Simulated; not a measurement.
# NbMoS3: what a guessed cell relaxes into, part 3 of 3

Where does this trial cell of NbMoS3 go when cell and atoms are let free?

DFT PBE, scalar-relativistic, plane waves, PAW. Earlier steps stand in the parts before.

**5. Changing settings: xc_grid 3, hubbard.sites [{species: Nb, l: d, u_eff: 6.0}], hubbard.double_counting amf**

input.yaml

```yaml
crystal:
  lattice:
    - [5.2602953242, 0.0, 0.0]
    - [-2.6301476621, 4.5555493822, 0.0]
    - [0.0, 0.0, 4.8734494615]
  atoms:
    - { symbol: Nb, position: [0.0, 0.0, 0.0], spin: -0.29 }
    - { symbol: Mo, position: [0.0, 0.0, 0.5], spin: 2.31 }
    - { symbol: S, position: [0.5, 0.0, 0.0] }
    - { symbol: S, position: [0.0, 0.5, 0.0] }
    - { symbol: S, position: [0.5, 0.5, 0.0] }
basis:
  ecutwfc: 420
  xc_grid: 3
kpoints:
  mp_grid: { grid: [12, 12, 8] }
hamiltonian:
  xc: pbe
  hubbard: { sites: [{ species: Nb, l: d, u_eff: 6.0 }], double_counting: amf }
scf:
  occupations: { method: gaussian, width: 0.1 }
output:
  forces: true
  eigenvalues: true
  stress: true
magnetization:
  spin_polarized: true
```

Started as:

```bash
> dft run input.yaml --threads 1 --pin off --max-ram 2560MiB --backend cpu --events-out ev --progress --plain --runs-dir out
```

Log:

```text
Warning: RAYON_NUM_THREADS=1 ignored (pool sized by the plan → 1); use --threads N
Nb: projections on atomic orbitals take those of the free atom [Ar 3d10] 4s2 4p6 4d4 5s1, of charge +0.00 (hamiltonian.pseudopotentials.projection_atoms); the dataset's partial waves leave at most 4.9e-6 of an orbital's norm unspanned inside its sphere
Mo: projections on atomic orbitals take those of the free atom [Ar 3d10] 4s2 4p6 4d5 5s1, of charge +0.00 (hamiltonian.pseudopotentials.projection_atoms); the dataset's partial waves leave at most 6.0e-6 of an orbital's norm unspanned inside its sphere
S: projections on atomic orbitals take those of the free atom [Ne] 3s2 3p4, of charge +0.00 (hamiltonian.pseudopotentials.projection_atoms); the dataset's partial waves leave at most 1.6e-7 of an orbital's norm unspanned inside its sphere
Engine: dft, x86_64-unknown-linux-gnu
Pseudopotentials: kind: paw
Pseudopotential: Nb, paw, valence charge 13, recommended cutoff 420 eV (normal), Nb.paw
Pseudopotential: Mo, paw, valence charge 14, recommended cutoff 420 eV (normal), Mo.paw
Pseudopotential: S, paw, valence charge 6, recommended cutoff 420 eV (normal), S.paw
Functional definition: PBE
  parameter kappa = 0.804
  parameter beta = 0.06672455060314922
  exchange = pbe_x(kappa = kappa, mu = beta*pi^2/3)
  correlation = pbe_c(beta = beta)
Crystal: 5 atoms, lattice volume = 116.785 Å³
Basis set: ecut = 420 eV, 2291 PW (Γ), exchange–correlation on 108×108×108 points (27 copies of the dense FFT grid, shifted against one another)
Bands: 29, of which v1, the nominal top of the filled ones, is band 23 counted from 1 (22 counted from 0)
Symmetry: 24 space group operations
Space group: P6/mmm (ITA 191), of the structure as read, at distance tolerance 4.9e-5 Å
Magnetic group: BNS 191.233 (UNI 1463), of the structure as read, at distance tolerance 4.9e-5 Å
k-points: 95 of 1152
Non-local potential: Nb, projectors of the file, l = 0: 3, l = 1: 2, l = 2: 2, l = 3: 1
Non-local potential: Mo, projectors of the file, l = 0: 3, l = 1: 2, l = 2: 2, l = 3: 1
Non-local potential: S, projectors of the file, l = 0: 2, l = 1: 2, l = 2: 2
PAW form: soft (Blöchl's): semilocal exchange-correlation on the pseudo side does not see the compensation charge
PAW one-centre angular grid: Nb, 590 points (default); XC on 64 Gauss nodes
PAW one-centre angular grid: Mo, 590 points (default); XC on 64 Gauss nodes
PAW one-centre angular grid: S, 110 points (default); XC on 64 Gauss nodes
Initial density: superposition of atomic densities (chi_scale 0.1, normalization cell, long waves kept (reshape's long-wave potential 0.00 eV rms))
Starting moments: Σ|m| = 2.6 μB on 2 of 5 sites
Initial wavefunctions: pseudopotential atomic-orbital guess
Functional: x = pbe(κ = 0.804, μ = 0.2195149727645171), c = pbe(β = 0.06672455060314922)
SCF iter   1: F=—  HF=-12211.948395 eV  |F-HF|=—  |Δ(HF+E_count)|=         —  Δρ=8.23e-2 (↑8.23e-2 ↓3.75e-2)  dr2=3.41e1  dr2_m=1.37e0  M=0.540 μB ∫|m|=1.277 μB  β_m=0.30  ethr=3.10e-3  ⟨swp⟩=5.8  Hψ=22481  notcnv=0
preconditioner: auto → Kerker (q_TF=auto, 2.327 Å⁻¹)  [metal: Δε(μ)=0.006 eV  Ē_g=6.951 eV  σ=0.100 eV  W_gap=0.04  n_scr=20 (ndim 8)  ℏωp=18.5 eV  f_vac=0.049  D(μ)=3.64/eV (n_scr^D=20)]
spin=Collinear: Kerker preconditioning applied to the charge; magnetization (m = ρ↑ − ρ↓) channel mixes plain (no charge-response kernel on spin).
SCF iter   2: F=—  HF=-12209.814829 eV  |F-HF|=—  |Δ(HF+E_count)|=    2.13e0  Δρ=3.03e-2 (↑2.42e-2 ↓3.03e-2)  dr2=3.21e0  dr2_m=2.99e-1  M=2.048 μB ∫|m|=2.530 μB  β_m=0.30  ethr=3.10e-3  ⟨swp⟩=3.0  Hψ=12850  notcnv=0  defer=181
SCF iter   3: F=—  HF=-12209.664698 eV  |F-HF|=—  |Δ(HF+E_count)|=   1.50e-1  Δρ=1.88e-2 (↑1.56e-2 ↓1.88e-2)  dr2=7.75e-1  dr2_m=1.43e-1  M=2.037 μB ∫|m|=2.661 μB  β_m=1.00  ethr=3.10e-3  ⟨swp⟩=2.1  Hψ=7774  notcnv=0  defer=178
SCF iter   4: F=—  HF=-12209.779112 eV  |F-HF|=—  |Δ(HF+E_count)|=   1.14e-1  Δρ=1.05e-2 (↑5.47e-3 ↓1.05e-2)  dr2=5.29e-1  dr2_m=2.14e-2  M=2.209 μB ∫|m|=3.096 μB  β_m=1.00  ethr=1.72e-3  ⟨swp⟩=2.5  Hψ=11184  notcnv=0  defer=188
SCF iter   5: F=—  HF=-12209.810517 eV  |F-HF|=—  |Δ(HF+E_count)|=   3.14e-2  Δρ=4.79e-3 (↑3.84e-3 ↓4.79e-3)  dr2=7.63e-2  dr2_m=1.02e-2  M=2.332 μB ∫|m|=3.341 μB  β_m=1.00  ethr=1.18e-3  ⟨swp⟩=2.1  Hψ=7888  notcnv=0  defer=204
SCF iter   6: F=—  HF=-12209.846445 eV  |F-HF|=—  |Δ(HF+E_count)|=   3.59e-2  Δρ=2.92e-3 (↑2.92e-3 ↓1.81e-3)  dr2=2.21e-2  dr2_m=3.27e-3  M=2.377 μB ∫|m|=3.482 μB  β_m=1.00  ethr=1.70e-4  ⟨swp⟩=2.1  Hψ=7551  notcnv=0  defer=201
SCF iter   7: F=—  HF=-12209.875718 eV  |F-HF|=—  |Δ(HF+E_count)|=   2.93e-2  Δρ=1.91e-3 (↑1.21e-3 ↓1.91e-3)  dr2=1.58e-2  dr2_m=1.16e-3  M=2.350 μB ∫|m|=3.564 μB  β_m=0.30  ethr=4.91e-5  ⟨swp⟩=2.0  Hψ=8717  notcnv=0  defer=201
Mixer restart at iter 7: flushing history
spin-set hold released at iteration 7 (site moments contracting): the magnetisation degrees of freedom join the quasi-Newton model from the next iteration; the mixer history was flushed
SCF iter   8: F=—  HF=-12209.895959 eV  |F-HF|=—  |Δ(HF+E_count)|=   2.02e-2  Δρ=1.88e-3 (↑1.07e-3 ↓1.88e-3)  dr2=6.74e-3  dr2_m=1.81e-3  M=2.344 μB ∫|m|=3.612 μB  β_m=0.56  ethr=3.51e-5  ⟨swp⟩=1.8  Hψ=6283  notcnv=0  defer=197
SCF iter   9: F=—  HF=-12209.945054 eV  |F-HF|=—  |Δ(HF+E_count)|=   4.91e-2  Δρ=2.53e-3 (↑5.83e-4 ↓2.53e-3)  dr2=1.06e-2  dr2_m=2.39e-3  M=2.312 μB ∫|m|=3.801 μB  β_m=0.74  ethr=1.50e-5  ⟨swp⟩=2.4  Hψ=9734  notcnv=0  defer=191
SCF iter  10: F=—  HF=-12209.962527 eV  |F-HF|=—  |Δ(HF+E_count)|=   1.75e-2  Δρ=1.47e-3 (↑1.47e-3 ↓1.10e-3)  dr2=2.81e-3  dr2_m=1.41e-3  M=2.299 μB ∫|m|=3.988 μB  β_m=0.87  ethr=1.50e-5  ⟨swp⟩=2.1  Hψ=10337  notcnv=0  defer=194
SCF iter  11: F=—  HF=-12209.968154 eV  |F-HF|=—  |Δ(HF+E_count)|=   5.63e-3  Δρ=4.98e-4 (↑4.98e-4 ↓3.39e-4)  dr2=3.06e-4  dr2_m=1.50e-4  M=2.275 μB ∫|m|=4.075 μB  β_m=0.93  ethr=6.24e-6  ⟨swp⟩=2.1  Hψ=10160  notcnv=0  defer=190
SCF iter  12: F=—  HF=-12209.969593 eV  |F-HF|=—  |Δ(HF+E_count)|=   1.44e-3  Δρ=2.23e-4 (↑2.23e-4 ↓1.48e-4)  dr2=1.23e-4  dr2_m=1.96e-5  M=2.262 μB ∫|m|=4.124 μB  β_m=0.97  ethr=6.79e-7  ⟨swp⟩=2.4  Hψ=9949  notcnv=0  defer=192
SCF iter  13: F=—  HF=-12209.969826 eV  |F-HF|=—  |Δ(HF+E_count)|=   2.33e-4  Δρ=1.11e-4 (↑1.11e-4 ↓5.57e-5)  dr2=2.22e-5  dr2_m=5.10e-6  M=2.256 μB ∫|m|=4.135 μB  β_m=0.98  ethr=2.74e-7  ⟨swp⟩=2.1  Hψ=9416  notcnv=0  defer=196
SCF iter  14: F=—  HF=-12209.969864 eV  |F-HF|=—  |Δ(HF+E_count)|=   3.87e-5  Δρ=4.04e-5 (↑4.04e-5 ↓1.68e-5)  dr2=1.72e-6  dr2_m=7.39e-7  M=2.256 μB ∫|m|=4.136 μB  β_m=0.99  ethr=4.94e-8  ⟨swp⟩=2.1  Hψ=9337  notcnv=0  defer=211
SCF iter  15: F=—  HF=-12209.969874 eV  |F-HF|=—  |Δ(HF+E_count)|=   9.44e-6  Δρ=9.36e-6 (↑9.36e-6 ↓6.59e-6)  dr2=4.24e-7  dr2_m=3.83e-8  M=2.256 μB ∫|m|=4.137 μB  β_m=1.00  ethr=3.83e-9  ⟨swp⟩=2.7  Hψ=9929  notcnv=0  defer=213
SCF iter  16: F=—  HF=-12209.969874 eV  |F-HF|=—  |Δ(HF+E_count)|=   4.27e-7  Δρ=3.16e-6 (↑3.16e-6 ↓2.95e-6)  dr2=1.08e-7  dr2_m=1.96e-9  M=2.256 μB ∫|m|=4.137 μB  β_m=1.00  ethr=9.41e-10  ⟨swp⟩=2.0  Hψ=9090  notcnv=0  defer=213
SCF iter  17: F=-12209.969874 eV  HF=-12209.969874 eV  |F-HF|=1.34e-8  |Δ(HF+E_count)|=   8.90e-8  Δρ=1.18e-6 (↑1.18e-6 ↓1.16e-6)  dr2=1.20e-8  dr2_m=2.01e-10  M=2.255 μB ∫|m|=4.137 μB  ethr=2.22e-10  ⟨swp⟩=8.8  Hψ=21193  notcnv=0
SCF 1 converged in 17 iterations: F = -12209.969874 eV  dr2 = 1.20e-8
SCF converged after 17 iterations
Magnetization: 2.2555 μB (23.6277 up, 21.3723 down)
Absolute magnetization: 4.1404 μB (∫|ρ↑−ρ↓|, with the PAW one-centre terms)
Spin contamination: 0.6892 ħ² per cell (⟨S²⟩ above its minimum at these occupations)
Per-site moments (μB) at R_I (Å): [(-0.508744167958659, 1.005148951434375), (2.1507987531814146, 1.005148951434375), (-0.06519762808224061, 1.0849359106203345), (-0.0651976280822408, 1.0849359106203345), (-0.06519762808224074, 1.0849359106203345)]
Free energy (F): -12209.969874 eV
Harris-Foulkes:  -12209.969874 eV  (|F-HF|=1.34e-8)
Internal energy: -12209.958361 eV  (E = F + TS)
E sigma→0 (E₀):  -12209.964118 eV
Entropy (-TS):   -0.011513 eV (-2.303 meV/atom)
Fermi energy:    8.052432 eV
--- Per-component energies (eV) ---
  E_band       = -403.092317
  E_kinetic    = 1157.441316
  E_local      = -3446.335374  (includes V_loc(G=0)·N_el)
  E_nonlocal   = 358.432293
  E_hartree    = 1249.268865
  E_xc         = -646.677580
  E_vxc        = -699.291631  (∫ρ·V_xc dr)
  E_hubbard    = -0.831814  (on-site DFT+U / exact-exchange correction)
  E_vhub       = -1.663586  (the Hubbard potential's part of the band-sum identity)
  E_paw        = -8078.495523  (= ΣΔE_a)
  E_vpaw       = -270.217154  (= ΣTr[D̂ρ^β])
  E_aug_tail   = 0.000055  (compensation charges beyond the density's cutoff)
  E_ewald      = -2802.760600
  E_smearing   = -0.011513  (= −TS)
  E_closure    = 0.000000  (closes the sum)
  Σ components = -12209.969874   (vs F -12209.969874, Δ=0.00e0)
DFT+U double counting: amf (around mean field; hamiltonian.hubbard.double_counting)
--- Forces (eV/Å), atoms counted from 1 ---
  atom   1  Nb     0.00000000     0.00000000     0.00000000
  atom   2  Mo     0.00000000     0.00000000     0.00000000
  atom   3  S      0.00000000     0.00000000     0.00000000
  atom   4  S      0.00000000     0.00000000     0.00000000
  atom   5  S     -0.00000000     0.00000000     0.00000000
  max |Σ_I F_I| component: 1.58e-30 eV/Å
--- Stress (GPa, compression-positive) ---
        2.339442       0.000000       0.000000
        0.000000       2.339442       0.000000
        0.000000       0.000000       1.652624
  P = ⅓ Tr σ = 2.1105 GPa (21.105 kbar)
--- Band table (eV; the first three rows and the last of 190) ---
  k-point 0 ↑: bands = ["-53.1694", "-46.6296", "-27.6972", "-27.4308", "-27.4308", "-22.9662", "-22.9662", "-22.0150", "-7.1220", "-3.4410", "-3.4410", "1.0516", "2.9575", "2.9575", "4.1058", "4.2173", "5.1525", "5.1525", "7.0787", "7.1975", "7.1975", "7.2223", "7.2223", "8.9266", "9.4879", "9.4879", "9.9365", "11.1103", "11.1103"]
  k-point 1 ↑: bands = ["-53.1670", "-46.6318", "-27.6596", "-27.4301", "-27.4301", "-22.9678", "-22.9678", "-22.0790", "-7.1179", "-3.4373", "-3.4373", "1.0553", "2.9412", "2.9412", "3.8850", "4.5575", "5.3198", "5.3198", "6.8044", "6.8044", "7.3694", "7.6144", "7.6144", "8.9285", "9.4788", "9.4788", "9.9169", "10.9657", "10.9657"]
  k-point 2 ↑: bands = ["-53.1610", "-46.6371", "-27.5655", "-27.4285", "-27.4285", "-22.9717", "-22.9717", "-22.2358", "-7.1078", "-3.4286", "-3.4286", "1.0643", "2.9074", "2.9074", "3.5357", "5.4034", "5.7990", "5.7990", "6.4585", "6.4585", "7.9650", "7.9650", "8.0218", "8.9333", "9.4472", "9.4472", "9.8350", "9.9198", "9.9198"]
  k-point 94 ↓: bands = ["-51.4107", "-47.0548", "-25.9180", "-25.2647", "-25.2647", "-23.3236", "-23.3236", "-23.1713", "-5.5716", "-5.5716", "-3.7585", "3.2348", "3.3130", "3.3130", "3.6971", "3.6971", "6.1397", "6.6198", "6.6198", "7.7349", "7.7349", "8.4829", "8.7818", "8.7818", "8.9622", "9.1917", "9.8919", "9.8919", "10.5566"]
Occupation matrices written to <dir>
```

It took 63 s on 1 thread of AMD EPYC 7B13 (Zen 3), shared host; peak memory 1 GiB.

```csv
run,ending,energy change,pressure (GPa),gap (eV),abs. moment (μB),force (eV/Å),cycles,time
step 4,converged,0,0.0,0.00,3.34,0.00,-,3.1 min
variant,converged,-82.2 meV/atom (Hubbard term changed: no physical gain or loss),2.1,0.00,4.14,0.00,17,63 s
```

Changing the numerical grids, Hubbard U and double counting of the Hubbard term moves the energy by -82.2 meV/atom, and the pressure goes from 0.0 to 2.1 GPa and the absolute moment goes from 3.34 to 4.14 μB. The U term adds an energy of its own, so the shift says nothing about which run is better.

**6. Outcome**

What follows sums up all 3 parts. Changes of volume or cell count from the first structure of part 1.

```
                              quantity                                                                       value
symmetry at the end (tolerance 0.05 Å)                                                space group P6/mmm (No. 191)
                     conventional cell  a = 5.260 Å, b = 5.260 Å, c = 4.873 Å, α = 90.00°, β = 90.00°, γ = 120.00°
                                volume                                                               23.36 Å³/atom
              energy over the elements                                                               +0.99 eV/atom
                       gap on the mesh                                                                none (metal)
                          total moment                                                                2.47 μB/cell
```

The space group P6/mmm (No. 191) is kept, and the volume per atom grows by 12.9 % from the first guess. With a positive formation energy it can't be a ground state. No finished test with a distortion of lower symmetry is shown, so the end may be a saddle point. Other magnetic orders were not searched.
